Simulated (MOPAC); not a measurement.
# C5H11NO (pivalamide): PM3

What is the vertical ionisation energy of C5H11NO (pivalamide) at PM3? 

Program for the calculation: MOPAC 23.2.5.

6 further runs of the same task are left out: 6 set aside as unsound or not needed.

### Step 1. Starting point

C5H11NO: 18 atoms, total charge 0, spin state singlet. SMILES: `CC(C)(C)C(N)=O`. The shape was relaxed beforehand at PM3. This is one conformer, not always the lowest.

Some bond lengths: C1–C2 1.528 Å, C2–C3 1.529 Å, C2–C4 1.528 Å, C2–C5 1.536 Å, C5–N6 1.403 Å, C5–O7 1.225 Å, C1–H8 1.099 Å, C1–H9 1.098 Å, C1–H10 1.098 Å, C3–H11 1.098 Å, C3–H12 1.098 Å, C3–H13 1.098 Å, C4–H14 1.098 Å, C4–H15 1.099 Å, C4–H16 1.098 Å, N6–H17 0.991 Å. Some angles: C1–C2–C3 108.8°, C1–C2–C4 110.1°, C1–C2–C5 109.4°, C3–C2–C4 108.8°, C3–C2–C5 110.0°, C4–C2–C5 109.8°, C2–C5–N6 119.3°, C2–C5–O7 125.1°, N6–C5–O7 115.6°, C2–C1–H8 110.7°.

### Step 2. The harmonic vibrations at PM3

c5h11no.mop reads:

```
FORCE THERMO(200,600,200) PM3 AUX(PRECISION=6) THREADS=1
job C5H11NO

C      0.939084 +1     0.684075 +1     0.990547 +1
C      0.203354 +1    -0.194303 +1    -0.021006 +1
C      1.227666 +1    -1.049468 +1    -0.766909 +1
C     -0.776376 +1    -1.118456 +1     0.700807 +1
C     -0.558214 +1     0.697129 +1    -1.013183 +1
N     -1.596653 +1     1.514710 +1    -0.543829 +1
O     -0.363469 +1     0.730824 +1    -2.222338 +1
H      1.548973 +1     0.069324 +1     1.666823 +1
H      1.614585 +1     1.390885 +1     0.491207 +1
H      0.250322 +1     1.264980 +1     1.618801 +1
H      0.743502 +1    -1.698865 +1    -1.507950 +1
H      1.783251 +1    -1.693196 +1    -0.071688 +1
H      1.957780 +1    -0.427082 +1    -1.300613 +1
H     -1.349591 +1    -1.727240 +1    -0.010511 +1
H     -0.239965 +1    -1.808097 +1     1.367027 +1
H     -1.493511 +1    -0.563809 +1     1.320660 +1
H     -1.693131 +1     1.667268 +1     0.430799 +1
H     -2.005969 +1     2.181689 +1    -1.153814 +1
```

Command:

```console
mopac c5h11no.mop
```

c5h11no.out, cut to the lines that bear on the results:

```text
MOPAC v23.2.5
PM3 CALCULATION RESULTS
[...]
           Empirical Formula: C5 H11 N O  =    18 atoms
      MOLECULAR POINT GROUP   :   C1
[...]
 DIPOLE           X         Y         Z       TOTAL
 POINT-CHG.    -1.653    -1.327     2.039     2.942
 HYBRID        -0.653    -0.198    -0.040     0.684
 SUM           -2.307    -1.526     1.999     3.413
          GRADIENT NORM =   0.01577
[...]
          ZERO POINT ENERGY      98.840 KCAL/MOL
[...]
 FREQUENCY            39.12         C  2 -- C  3          +9.5% (728.1%)      0.0%
[...]
 FREQUENCY           160.33         C  4 -- H 15         +14.0% (254.1%)      3.6%
[...]
 FREQUENCY          3177.53         C  1 -- H  9         +17.3% ( 40.0%)     97.3%
[...]
 FREQUENCY          3177.93         C  3 -- H 11         +20.2% ( 43.2%)     97.5%
[...]
 FREQUENCY          3463.88         N  6 -- H 18         +51.9% ( 74.4%)     97.7%
[...]
 FREQUENCY          3535.81         N  6 -- H 17         +52.5% ( 70.9%)     98.3%
[...]
   TEMP. (K)   PARTITION FUNCTION   H.O.F.    ENTHALPY  HEAT CAPACITY ENTROPY
                                   KCAL/MOL   CAL/MOLE    CAL/K/MOL  CAL/K/MOL
 298.00  VIB.     0.1603D+03                  3776.9429    26.2802    22.7639
         ROT.     0.2273D+06                   888.2803     2.9808    27.4907
         INT.     0.3644D+08                  4665.2233    29.2610    50.2546
         TRA.     0.9835D+27                  1480.4672     4.9680    39.7498
         TOT.                      -63.345    6145.6904    34.2290    90.0044
 200.00  VIB.     0.2045D+02                  1623.8887    17.6651    14.1166
         ROT.     0.1250D+06                   596.1613     2.9808    26.3020
[...]
           FORCE CONSTANT IN CARTESIAN COORDINATES (Millidynes/A)
    ATOM   CHEMICAL       X               Y               Z
   NUMBER   SYMBOL  FORCE CONSTANT  FORCE CONSTANT  FORCE CONSTANT
      1       C        8.003577        8.418704        8.385682
      2       C        8.105296        8.298328        8.043564
      3       C        8.419309        8.002923        8.501406
      4       C        8.378623        8.396265        8.050069
      5       C        7.421992       10.011563       11.551723
      6       N        4.797773        9.494673        8.812039
      7       O        4.994186        3.514627        7.992058
      8       H        1.261229        2.002606        3.523990
      9       H        1.291248        1.476273        4.013518
     10       H        1.355823        4.730354        0.691408
[...]
 * JOB ENDED NORMALLY *
[...]
```

Wall time 0.22 s (1 thread of Intel Xeon 6975P-C (Granite Rapids), shared host).

### Step 3. The doublet cation: the energy at PM3

mol.mop reads:

```
PM3 DOUBLET 1SCF DISP CHARGE=1 AUX(PRECISION=6) THREADS=1


C      0.939084 +1     0.684075 +1     0.990547 +1
C      0.203354 +1    -0.194303 +1    -0.021006 +1
C      1.227666 +1    -1.049468 +1    -0.766909 +1
C     -0.776376 +1    -1.118456 +1     0.700807 +1
C     -0.558214 +1     0.697129 +1    -1.013183 +1
N     -1.596653 +1     1.514710 +1    -0.543829 +1
O     -0.363469 +1     0.730824 +1    -2.222338 +1
H      1.548973 +1     0.069324 +1     1.666823 +1
H      1.614585 +1     1.390885 +1     0.491207 +1
H      0.250322 +1     1.264980 +1     1.618801 +1
H      0.743502 +1    -1.698865 +1    -1.507950 +1
H      1.783251 +1    -1.693196 +1    -0.071688 +1
H      1.957780 +1    -0.427082 +1    -1.300613 +1
H     -1.349591 +1    -1.727240 +1    -0.010511 +1
H     -0.239965 +1    -1.808097 +1     1.367027 +1
H     -1.493511 +1    -0.563809 +1     1.320660 +1
H     -1.693131 +1     1.667268 +1     0.430799 +1
H     -2.005969 +1     2.181689 +1    -1.153814 +1
```

Command:

```console
mopac mol.mop
```

mol.out, cut to the lines that bear on the results:

```text
MOPAC v23.2.5
PM3 CALCULATION RESULTS
[...]
           Empirical Formula: C5 H11 N O  =    18 atoms
      MOLECULAR POINT GROUP   :   C1
[...]
     SCF FIELD WAS ACHIEVED
[...]
                              SUM =        147.90516 KCAL/MOL = FINAL HEAT OF FORMATION
          TOTAL ENERGY            =      -1209.90984 EV
          ELECTRONIC ENERGY       =      -5561.44417 EV
          CORE-CORE REPULSION     =       4351.53432 EV
          COSMO AREA              =        145.67 SQUARE ANGSTROMS
          COSMO VOLUME            =        144.22 CUBIC ANGSTROMS
          IONIZATION POTENTIAL    =         16.638734 EV
          ALPHA SOMO LUMO (EV)    =        -16.646 -5.598
          BETA  SOMO LUMO (EV)    =        -16.639 -8.590
          NO. OF ALPHA ELECTRONS  =         21
          NO. OF BETA  ELECTRONS  =         20
          MOLECULAR WEIGHT        =        101.1480         POINT GROUP:  C1
[...]
              NET ATOMIC CHARGES AND DIPOLE CONTRIBUTIONS
  ATOM NO.   TYPE          CHARGE      No. of ELECS.   s-Pop       p-Pop
    1          C          -0.132773        4.1328     1.14662     2.98616
    2          C          -0.038377        4.0384     1.19269     2.84569
    3          C          -0.119034        4.1190     1.14392     2.97511
    4          C          -0.131869        4.1319     1.14633     2.98554
    5          C           0.084211        3.9158     1.26159     2.65420
    6          N           0.637657        4.3623     1.25134     3.11101
    7          O          -0.102318        6.1023     1.86810     4.23422
    8          H           0.097805        0.9022     0.90219
    9          H           0.067900        0.9321     0.93210
   10          H           0.036688        0.9633     0.96331
   11          H           0.068949        0.9311     0.93105
   12          H           0.083922        0.9161     0.91608
[...]
 DIPOLE           X         Y         Z       TOTAL
 POINT-CHG.    -4.528     3.940     1.210     6.123
 HYBRID        -0.416     0.580     0.179     0.736
 SUM           -4.944     4.520     1.389     6.841
[...]
                    (S**2)  =    0.799562
[...]
 * JOB ENDED NORMALLY *
[...]
```

Wall time 0.04 s (1 thread of Intel Xeon 6975P-C (Granite Rapids), shared host).

### Step 4. Outcome

Level: PM3.

| quantity | value |
| --- | --- |
| run 2, PM3: heat of formation | -63.3 kcal/mol |
| run 2, PM3: lowest harmonic wavenumber | 39 cm⁻¹ |
| run 2, PM3: highest harmonic wavenumber | 3536 cm⁻¹ |
| run 2, PM3: zero-point energy | 413.5 kJ/mol |
| doublet cation: total energy | -44.46337 Eh |
| doublet cation: HOMO energy (over α and β) | -16.64 eV |
| doublet cation: LUMO energy (over α and β) | -8.59 eV |
| doublet cation: heat of formation | 147.9 kcal/mol |
| doublet cation: ⟨S²⟩ | 0.800 |
| vertical ionisation energy (to the doublet cation) | 9.161 eV |

In words: Removing an electron at fixed nuclei costs 9.16 eV (884 kJ/mol). All 48 modes (run 2, PM3) are real, so the shape is a minimum at this level.
